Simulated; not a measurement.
# A bilayer of two InSb sheets of the honeycomb type, the upper one turned by 180 degrees about the normal: two sheets slid over each other

How does the energy of a bilayer of two InSb sheets of the honeycomb type, the upper one turned by 180 degrees about the normal (4 atoms in the cell) change over two coordinates at once? A grid of runs gives the map.

Computed with an electronic-structure code (DFT PBE+D3(BJ), scalar-relativistic, plane waves, PAW, unless a step's input says otherwise).

9 further runs of the same task are left out: 9 set aside as unsound or not needed.

**1. The starting structure**

It takes space group P3m1 (No. 156, trigonal). The conventional cell has a = 4.645 Å, b = 4.645 Å, c = 28.000 Å, α = 90.00°, β = 90.00°, γ = 120.00°. In (site symmetry 3m) is surrounded by 3 Sb at 2.79 Å. Sb (site symmetry 3m) has 3 In at 2.79 Å as nearest neighbours.

As a file:

```cif
data_structure
_symmetry_space_group_name_H-M 'P 1'
_symmetry_Int_Tables_number 1
_cell_length_a 4.6453
_cell_length_b 4.6453
_cell_length_c 28.0000
_cell_angle_alpha 90.000
_cell_angle_beta 90.000
_cell_angle_gamma 120.000
_cell_volume 523.26
loop_
_atom_site_label
_atom_site_type_symbol
_atom_site_fract_x
_atom_site_fract_y
_atom_site_fract_z
_atom_site_occupancy
In1 In 0.33333 0.66667 0.51383 1
Sb1 Sb 0.66667 0.33333 0.48617 1
```

This sheet was relaxed beforehand with the same method; its gap on the mesh is 0.76 eV.

**2. The grid**

Atoms count from 1 in the order of the input.

The upper layer of a bilayer is slid over the lower one; relaxed at each slide: nothing; the origin of the map has Sb4 above In1; the distance between the facing planes is held at 4.10 Å.

First coordinate, slide of the upper layer along the first cell vector, from Sb4 above In1: 9 values from 0.000 to 0.889, periodic. Second coordinate, slide of the upper layer along the second cell vector, from Sb4 above In1: 9 values from 0.000 to 0.889, periodic.

Nothing else is relaxed. Points are written as (first, second).

The two vectors of the plane (Å): (4.645, 0.000, 0.000); (-2.323, 4.023, 0.000).

Of the runs on the grid, 8 are shown in the steps below; the others differ only in the two coordinates.

**3. The run at (0/9, 0/9) of the map's two axes**

The cell repeats along c, and a dipole correction in the vacuum removes the field between the copies.

Input file input.yaml:

```yaml
crystal:
  lattice:
    - [4.6453220799, 0.0, 0.0]
    - [-2.32266104, 4.0229669299, 0.0]
    - [0.0, 0.0, 19.04911568]
  atoms:
    - { symbol: In, position: [0.3333333333, 0.6666666667, 0.2768925303] }
    - { symbol: Sb, position: [0.6666666667, 0.3333333333, 0.2362314385] }
    - { symbol: In, position: [0.6666666667, 0.3333333333, 0.5327867104] }
    - { symbol: Sb, position: [0.3333333333, 0.6666666667, 0.4921256187] }
basis:
  ecutwfc: 420
kpoints:
  mp_grid: { grid: [6, 6, 1] }
hamiltonian:
  xc: pbe
  pseudopotentials: { kind: paw, paw: { folder: soft_1 } }
  dispersion: d3bj
scf:
  occupations: { method: gaussian, width: 0.05 }
output:
  forces: true
  eigenvalues: true
efield:
  axis: 3
  dipole_correction: true
  ramp_width: 0.04
```

Launch:

```bash
> dft run input.yaml --threads 1 --pin off --max-ram 3072MiB --backend cpu --events-out ev --progress --plain --runs-dir out
```

Output, shortened:

```text
Warning: RAYON_NUM_THREADS=1 ignored (pool sized by the plan → 1); use --threads N
[...]
Pseudopotentials: kind: paw
Pseudopotential: In, paw, valence charge 13, recommended cutoff 420 eV (normal), <dir>
Pseudopotential: Sb, paw, valence charge 15, recommended cutoff 420 eV (normal), <dir>
Functional definition: PBE
[...]
Crystal: 4 atoms, lattice volume = 355.989 Å³
Basis set: ecut = 420 eV, 6993 PW (Γ), exchange–correlation on 64×64×256 points (8 copies of the dense FFT grid, shifted against one another)
Bands: 34, of which v1, the nominal top of the filled ones, is band 28 counted from 1 (27 counted from 0)
Symmetry: 6 space group operations
Space group: P3m1 (ITA 156), of the structure as read, at distance tolerance 7.1e-5 Å
k-points: 7 of 36 (time reversal used)
[...]
SCF iter   1: F=—  HF=-24165.189074 eV  |F-HF|=—  |Δ(HF+E_count)|=         —  Δρ=1.46e-2  dr2=1.83e0  ethr=3.10e-3  p=-0.000 e·Å  D=-7.65e-8 V/Å  ΔV_dip=0.00 eV  dr2_dipole=3.69e-1  V_vac-E_F(+/−)=5.41/5.41 eV  ⟨swp⟩=7.3  Hψ=1132  notcnv=0
[...]
SCF iter  14: F=-24164.764682 eV  HF=-24164.764682 eV  |F-HF|=3.78e-9  |Δ(HF+E_count)|=   1.14e-8  Δρ=3.41e-7  dr2=2.97e-9  ethr=1.79e-10  p=0.158 e·Å  D=8.03e-2 V/Å  ΔV_dip=-1.53 eV  dr2_dipole=1.25e-9  V_vac-E_F(+/−)=3.58/5.11 eV  ⟨swp⟩=12.4  Hψ=1064  notcnv=0
[...]
SCF converged after 14 iterations
Free energy (F): -24164.764682 eV
[...]
E sigma→0 (E₀):  -24164.763781 eV
Entropy (-TS):   -0.001803 eV (-0.451 meV/atom)
Fermi energy:    0.153218 eV
Dipole field:    D = 0.080345 V/Å  (p = 0.158065 e·Å, saw-weighted, corrected)
Work function:   Φ+ = 3.5815 eV   Φ− = 5.1120 eV
Levels:          The Fermi level and band energies are counted from a zero that moves with the ramp; work functions are not
[...]
--- Forces (eV/Å), atoms counted from 1 ---
  atom   1  In    -0.00000000    -0.00000000     0.24483102
  atom   2  Sb     0.00000000     0.00000000    -0.03714384
  atom   3  In     0.00000000     0.00000000    -0.09308632
  atom   4  Sb    -0.00000000    -0.00000000    -0.11460466
[...]
--- Band table (eV; the first three rows and the last of 7) ---
[...]
```

It took 9.7 s on 1 thread of Arm Neoverse V1, shared host; peak memory 0.44 GiB.

This gives work function 3.58 eV (top face), 5.11 eV (bottom face); gap on the mesh 0.04 eV, too small against the smearing to count; dipole along +c 0.158 e·Å per cell.

**4. The run at (0/9, 8/9) of the map's two axes**

Edit input.yaml of step 3 so:

```diff
@@ -8,4 +8,4 @@
     - { symbol: Sb, position: [0.6666666667, 0.3333333333, 0.2362314385] }
-    - { symbol: In, position: [0.6666666667, 0.3333333333, 0.5327867104] }
-    - { symbol: Sb, position: [0.3333333333, 0.6666666667, 0.4921256187] }
+    - { symbol: In, position: [0.6666666667, 1.2222222222, 0.5327867104] }
+    - { symbol: Sb, position: [0.3333333333, 1.5555555556, 0.4921256187] }
 basis:
```

Launch:

```bash
> dft run input.yaml --threads 1 --pin off --max-ram 3072MiB --backend cpu --events-out ev --progress --plain --runs-dir out
```

Output, shortened:

```text
[...]
SCF converged after 11 iterations
Free energy (F): -24164.760598 eV
[...]
E sigma→0 (E₀):  -24164.759794 eV
Entropy (-TS):   -0.001607 eV (-0.402 meV/atom)
Fermi energy:    0.149222 eV
Dipole field:    D = 0.078711 V/Å  (p = 0.154849 e·Å, saw-weighted, corrected)
Work function:   Φ+ = 3.6022 eV   Φ− = 5.1016 eV
Levels:          The Fermi level and band energies are counted from a zero that moves with the ramp; work functions are not
[...]
--- Forces (eV/Å), atoms counted from 1 ---
  atom   1  In     0.00552491    -0.01301794     0.23066848
  atom   2  Sb     0.00381396     0.00070410    -0.02842886
  atom   3  In     0.00316148     0.00085013    -0.07718817
  atom   4  Sb    -0.01249508     0.01145924    -0.12507221
[...]
--- Band table (eV; the first three rows and the last of 20) ---
[...]
```

Run time: 24 s. Hardware: 1 thread of Arm Neoverse V1, shared host; peak memory 0.52 GiB.

This gives work function 3.60 eV (top face), 5.10 eV (bottom face); gap on the mesh 0.05 eV, too small against the smearing to count; dipole along +c 0.155 e·Å per cell.

**5. Grid point (2/9, 6/9) of the map's two axes**

Edit input.yaml of step 4 so:

```diff
@@ -8,4 +8,4 @@
     - { symbol: Sb, position: [0.6666666667, 0.3333333333, 0.2362314385] }
-    - { symbol: In, position: [0.6666666667, 1.2222222222, 0.5327867104] }
-    - { symbol: Sb, position: [0.3333333333, 1.5555555556, 0.4921256187] }
+    - { symbol: In, position: [0.8888888889, 1.0, 0.5327867104] }
+    - { symbol: Sb, position: [0.5555555556, 1.3333333333, 0.4921256187] }
 basis:
```

Launch:

```bash
> dft run input.yaml --threads 1 --pin off --max-ram 3072MiB --backend cpu --events-out ev --progress --plain --runs-dir out
```

Output, shortened:

```text
Warning: RAYON_NUM_THREADS=1 ignored (pool sized by the plan → 1); use --threads N
[...]
Pseudopotentials: kind: paw
Pseudopotential: In, paw, valence charge 13, recommended cutoff 420 eV (normal), <dir>
Pseudopotential: Sb, paw, valence charge 15, recommended cutoff 420 eV (normal), <dir>
Functional definition: PBE
[...]
Crystal: 4 atoms, lattice volume = 355.989 Å³
Basis set: ecut = 420 eV, 6993 PW (Γ), exchange–correlation on 64×64×256 points (8 copies of the dense FFT grid, shifted against one another)
Bands: 34, of which v1, the nominal top of the filled ones, is band 28 counted from 1 (27 counted from 0)
Symmetry: 1 space group operations
Space group: P1 (ITA 1), of the structure as read, at distance tolerance 7.1e-5 Å
k-points: 20 of 36 (time reversal used)
[...]
SCF iter  11: F=-24164.711430 eV  HF=-24164.711430 eV  |F-HF|=9.09e-11  |Δ(HF+E_count)|=   4.99e-8  Δρ=1.25e-6  dr2=7.58e-9  ethr=1.79e-10  p=0.117 e·Å  D=5.94e-2 V/Å  ΔV_dip=-1.13 eV  dr2_dipole=4.45e-11  V_vac-E_F(+/−)=3.82/4.95 eV  ⟨swp⟩=14.7  Hψ=3424  notcnv=0
[...]
SCF converged after 11 iterations
Free energy (F): -24164.711430 eV
[...]
E sigma→0 (E₀):  -24164.711427 eV
Entropy (-TS):   -0.000005 eV (-0.001 meV/atom)
Fermi energy:    0.137148 eV
Dipole field:    D = 0.059400 V/Å  (p = 0.116859 e·Å, saw-weighted, corrected)
Work function:   Φ+ = 3.8160 eV   Φ− = 4.9475 eV
Levels:          The Fermi level and band energies are counted from a zero that moves with the ramp; work functions are not
[...]
--- Forces (eV/Å), atoms counted from 1 ---
  atom   1  In    -0.00138222    -0.00389135     0.11415387
  atom   2  Sb     0.01948650     0.00097149    -0.00093372
  atom   3  In     0.01237598     0.00054094     0.03243066
  atom   4  Sb    -0.03047843     0.00237968    -0.14566135
[...]
--- Band table (eV; the first three rows and the last of 20) ---
[...]
```

It took 25 s on 1 thread of Arm Neoverse V1, shared host; peak memory 0.52 GiB.

This gives gap on the mesh 0.25 eV (a mesh can miss band crossings, so it may be none); dipole along +c 0.117 e·Å per cell.

**6. Point (2/9, 1/9) of the map's two axes**

Edit input.yaml of step 5 so:

```diff
@@ -8,4 +8,4 @@
     - { symbol: Sb, position: [0.6666666667, 0.3333333333, 0.2362314385] }
-    - { symbol: In, position: [0.8888888889, 1.0, 0.5327867104] }
-    - { symbol: Sb, position: [0.5555555556, 1.3333333333, 0.4921256187] }
+    - { symbol: In, position: [0.8888888889, 0.4444444444, 0.5327867104] }
+    - { symbol: Sb, position: [0.5555555556, 0.7777777778, 0.4921256187] }
 basis:
```

Launch:

```bash
> dft run input.yaml --threads 1 --pin off --max-ram 3072MiB --backend cpu --events-out ev --progress --plain --runs-dir out
```

Output, shortened:

```text
[...]
SCF converged after 10 iterations
Free energy (F): -24164.754710 eV
[...]
E sigma→0 (E₀):  -24164.754109 eV
Entropy (-TS):   -0.001202 eV (-0.300 meV/atom)
Fermi energy:    0.143296 eV
Dipole field:    D = 0.075980 V/Å  (p = 0.149476 e·Å, saw-weighted, corrected)
Work function:   Φ+ = 3.6348 eV   Φ− = 5.0822 eV
Levels:          The Fermi level and band energies are counted from a zero that moves with the ramp; work functions are not
[...]
--- Forces (eV/Å), atoms counted from 1 ---
  atom   1  In     0.02242950     0.01294968     0.20842884
  atom   2  Sb    -0.00623937    -0.00360230    -0.01315196
  atom   3  In    -0.00497643    -0.00287315    -0.05481454
  atom   4  Sb    -0.01121725    -0.00647628    -0.14039449
[...]
--- Band table (eV; the first three rows and the last of 13) ---
[...]
```

Wall time 15 s (1 thread of Arm Neoverse V1, shared host); peak memory 0.48 GiB.

This gives work function 3.63 eV (top face), 5.08 eV (bottom face); gap on the mesh 0.07 eV, too small against the smearing to count; dipole along +c 0.149 e·Å per cell.

**7. Point (1/9, 4/9) of the map's two axes**

Edit input.yaml of step 6 so:

```diff
@@ -8,4 +8,4 @@
     - { symbol: Sb, position: [0.6666666667, 0.3333333333, 0.2362314385] }
-    - { symbol: In, position: [0.8888888889, 0.4444444444, 0.5327867104] }
-    - { symbol: Sb, position: [0.5555555556, 0.7777777778, 0.4921256187] }
+    - { symbol: In, position: [0.7777777778, 0.7777777778, 0.5327867104] }
+    - { symbol: Sb, position: [0.4444444444, 1.1111111111, 0.4921256187] }
 basis:
```

Launch:

```bash
> dft run input.yaml --threads 1 --pin off --max-ram 3072MiB --backend cpu --events-out ev --progress --plain --runs-dir out
```

Output, shortened:

```text
Warning: RAYON_NUM_THREADS=1 ignored (pool sized by the plan → 1); use --threads N
[...]
Pseudopotentials: kind: paw
Pseudopotential: In, paw, valence charge 13, recommended cutoff 420 eV (normal), <dir>
Pseudopotential: Sb, paw, valence charge 15, recommended cutoff 420 eV (normal), <dir>
Functional definition: PBE
[...]
Crystal: 4 atoms, lattice volume = 355.989 Å³
Basis set: ecut = 420 eV, 6993 PW (Γ), exchange–correlation on 64×64×256 points (8 copies of the dense FFT grid, shifted against one another)
Bands: 34, of which v1, the nominal top of the filled ones, is band 28 counted from 1 (27 counted from 0)
Symmetry: 1 space group operations
Space group: P1 (ITA 1), of the structure as read, at distance tolerance 7.1e-5 Å
k-points: 20 of 36 (time reversal used)
[...]
SCF iter  11: F=-24164.723480 eV  HF=-24164.723480 eV  |F-HF|=1.83e-9  |Δ(HF+E_count)|=   3.34e-8  Δρ=7.81e-7  dr2=3.79e-9  ethr=1.79e-10  p=0.127 e·Å  D=6.46e-2 V/Å  ΔV_dip=-1.23 eV  dr2_dipole=1.09e-9  V_vac-E_F(+/−)=3.77/5.01 eV  ⟨swp⟩=5.1  Hψ=2511  notcnv=0
[...]
SCF converged after 11 iterations
Free energy (F): -24164.723480 eV
[...]
E sigma→0 (E₀):  -24164.723464 eV
Entropy (-TS):   -0.000031 eV (-0.008 meV/atom)
Fermi energy:    0.123546 eV
Dipole field:    D = 0.064661 V/Å  (p = 0.127210 e·Å, saw-weighted, corrected)
Work function:   Φ+ = 3.7738 eV   Φ− = 5.0056 eV
Levels:          The Fermi level and band energies are counted from a zero that moves with the ramp; work functions are not
[...]
--- Forces (eV/Å), atoms counted from 1 ---
  atom   1  In    -0.01247836     0.00495637     0.13398414
  atom   2  Sb     0.01775763     0.02258841     0.00466869
  atom   3  In     0.01199079     0.01537396     0.01543368
  atom   4  Sb    -0.01727167    -0.04291757    -0.15410104
[...]
--- Band table (eV; the first three rows and the last of 20) ---
[...]
```

Run time: 27 s. Hardware: 1 thread of Arm Neoverse V1, shared host; peak memory 0.52 GiB.

From the log: gap on the mesh 0.21 eV (a mesh can miss band crossings, so it may be none); dipole along +c 0.127 e·Å per cell.

**8. Variant: occupations.method fermi_dirac, occupations.width 0.1, eigensolver.kind davidson, ecutwfc left out**

Edit input.yaml of step 7 so:

```diff
@@ -10,4 +10,2 @@
     - { symbol: Sb, position: [0.4444444444, 1.1111111111, 0.4921256187] }
-basis:
-  ecutwfc: 420
 kpoints:
@@ -19,3 +17,4 @@
 scf:
-  occupations: { method: gaussian, width: 0.05 }
+  occupations: { method: fermi_dirac, width: 0.1 }
+  eigensolver: { kind: davidson }
 output:
```

Launch:

```bash
> dft run input.yaml --threads 1 --pin off --max-ram 3072MiB --backend cpu --events-out ev --progress --plain --runs-dir out
```

Output, shortened:

```text
Warning: RAYON_NUM_THREADS=1 ignored (pool sized by the plan → 1); use --threads N
[...]
Pseudopotentials: kind: paw
Pseudopotential: In, paw, valence charge 13, recommended cutoff 420 eV (normal), <dir>
Pseudopotential: Sb, paw, valence charge 15, recommended cutoff 420 eV (normal), <dir>
Functional definition: PBE
[...]
Crystal: 4 atoms, lattice volume = 355.989 Å³
Basis set: ecut = 420 eV, 6993 PW (Γ), exchange–correlation on 64×64×256 points (8 copies of the dense FFT grid, shifted against one another)
Bands: 34, of which v1, the nominal top of the filled ones, is band 28 counted from 1 (27 counted from 0)
Symmetry: 1 space group operations
Space group: P1 (ITA 1), of the structure as read, at distance tolerance 7.1e-5 Å
k-points: 20 of 36 (time reversal used)
[...]
SCF iter  12: F=-24164.728765 eV  HF=-24164.728765 eV  |F-HF|=2.49e-9  |Δ(HF+E_count)|=  3.09e-10  Δρ=9.48e-7  dr2=5.94e-9  ethr=1.00e-12  p=0.114 e·Å  D=5.78e-2 V/Å  ΔV_dip=-1.10 eV  dr2_dipole=2.36e-9  V_vac-E_F(+/−)=3.76/4.86 eV  ⟨swp⟩=4.0  Hψ=2022  notcnv=0
[...]
SCF converged after 12 iterations
Free energy (F): -24164.728765 eV
[...]
E sigma→0 (E₀):  -24164.722267 eV
Entropy (-TS):   -0.012994 eV (-3.249 meV/atom)
Fermi energy:    0.204191 eV
Dipole field:    D = 0.057755 V/Å  (p = 0.113623 e·Å, saw-weighted, corrected)
Work function:   Φ+ = 3.7568 eV   Φ− = 4.8569 eV
Levels:          The Fermi level and band energies are counted from a zero that moves with the ramp; work functions are not
[...]
--- Forces (eV/Å), atoms counted from 1 ---
  atom   1  In    -0.01309645     0.00727207     0.15442254
  atom   2  Sb     0.01813159     0.02266612    -0.01525675
  atom   3  In     0.01160700     0.01606113    -0.01941801
  atom   4  Sb    -0.01664242    -0.04599961    -0.11972642
[...]
--- Band table (eV; the first three rows and the last of 20) ---
[...]
```

Run time: 45 s. Hardware: 1 thread of Arm Neoverse V1, shared host; peak memory 0.5 GiB.

| run | ending | energy change | gap (eV) | force (eV/Å) | cycles | time |
| --- | --- | --- | --- | --- | --- | --- |
| step 7 | converged | 0 | 0.21 | 0.16 | 11 | 27 s |
| variant | converged | +0.3 meV/atom (σ→0) | 0.34 | 0.16 | 12 | 45 s |

Changing the smearing and solver moves the energy by +0.3 meV/atom (σ→0 values), and the gap on the mesh goes from 0.21 to 0.34 eV. Cost: 12 SCF cycles against 11, 45 s against 27 s.

**9. The run at (4/9, 1/9) of the map's two axes**

Edit input.yaml of step 7 so:

```diff
@@ -8,4 +8,4 @@
     - { symbol: Sb, position: [0.6666666667, 0.3333333333, 0.2362314385] }
-    - { symbol: In, position: [0.7777777778, 0.7777777778, 0.5327867104] }
-    - { symbol: Sb, position: [0.4444444444, 1.1111111111, 0.4921256187] }
+    - { symbol: In, position: [1.1111111111, 0.4444444444, 0.5327867104] }
+    - { symbol: Sb, position: [0.7777777778, 0.7777777778, 0.4921256187] }
 basis:
```

Launch:

```bash
> dft run input.yaml --threads 1 --pin off --max-ram 3072MiB --backend cpu --events-out ev --progress --plain --runs-dir out
```

Output, shortened:

```text
[...]
SCF converged after 10 iterations
Free energy (F): -24164.735457 eV
[...]
E sigma→0 (E₀):  -24164.735382 eV
Entropy (-TS):   -0.000150 eV (-0.038 meV/atom)
Fermi energy:    0.127105 eV
Dipole field:    D = 0.067934 V/Å  (p = 0.133648 e·Å, saw-weighted, corrected)
Work function:   Φ+ = 3.7293 eV   Φ− = 5.0234 eV
Levels:          The Fermi level and band energies are counted from a zero that moves with the ramp; work functions are not
[...]
--- Forces (eV/Å), atoms counted from 1 ---
  atom   1  In     0.01774176     0.01741020     0.14777975
  atom   2  Sb    -0.00314097    -0.02304193     0.01699129
  atom   3  In    -0.00188920    -0.01712149    -0.00754410
  atom   4  Sb    -0.01271206     0.02275277    -0.15728444
[...]
--- Band table (eV; the first three rows and the last of 20) ---
[...]
```

Run time: 24 s. Hardware: 1 thread of Arm Neoverse V1, shared host; peak memory 0.52 GiB.

This gives gap on the mesh 0.16 eV (a mesh can miss band crossings, so it may be none); dipole along +c 0.134 e·Å per cell.

**10. The run at (3/9, 6/9) of the map's two axes**

Edit input.yaml of step 9 so:

```diff
@@ -8,4 +8,4 @@
     - { symbol: Sb, position: [0.6666666667, 0.3333333333, 0.2362314385] }
-    - { symbol: In, position: [1.1111111111, 0.4444444444, 0.5327867104] }
-    - { symbol: Sb, position: [0.7777777778, 0.7777777778, 0.4921256187] }
+    - { symbol: In, position: [1.0, 1.0, 0.5327867104] }
+    - { symbol: Sb, position: [0.6666666667, 1.3333333333, 0.4921256187] }
 basis:
```

Launch:

```bash
> dft run input.yaml --threads 1 --pin off --max-ram 3072MiB --backend cpu --events-out ev --progress --plain --runs-dir out
```

Output, shortened:

```text
[...]
SCF converged after 11 iterations
Free energy (F): -24164.706511 eV
[...]
E sigma→0 (E₀):  -24164.706509 eV
Entropy (-TS):   -0.000003 eV (-0.001 meV/atom)
Fermi energy:    0.147546 eV
Dipole field:    D = 0.057180 V/Å  (p = 0.112492 e·Å, saw-weighted, corrected)
Work function:   Φ+ = 3.8290 eV   Φ− = 4.9182 eV
Levels:          The Fermi level and band energies are counted from a zero that moves with the ramp; work functions are not
[...]
--- Forces (eV/Å), atoms counted from 1 ---
  atom   1  In    -0.00000000    -0.00000000     0.10592044
  atom   2  Sb     0.00000000     0.00000000    -0.00338913
  atom   3  In     0.00000000     0.00000000     0.03893489
  atom   4  Sb    -0.00000000    -0.00000000    -0.14147681
[...]
--- Band table (eV; the first three rows and the last of 7) ---
[...]
```

Run time: 8.9 s. Hardware: 1 thread of Arm Neoverse V1, shared host; peak memory 0.44 GiB.

This gives gap on the mesh 0.25 eV (a mesh can miss band crossings, so it may be none); dipole along +c 0.112 e·Å per cell.

(Continued in part 2 of 2.)
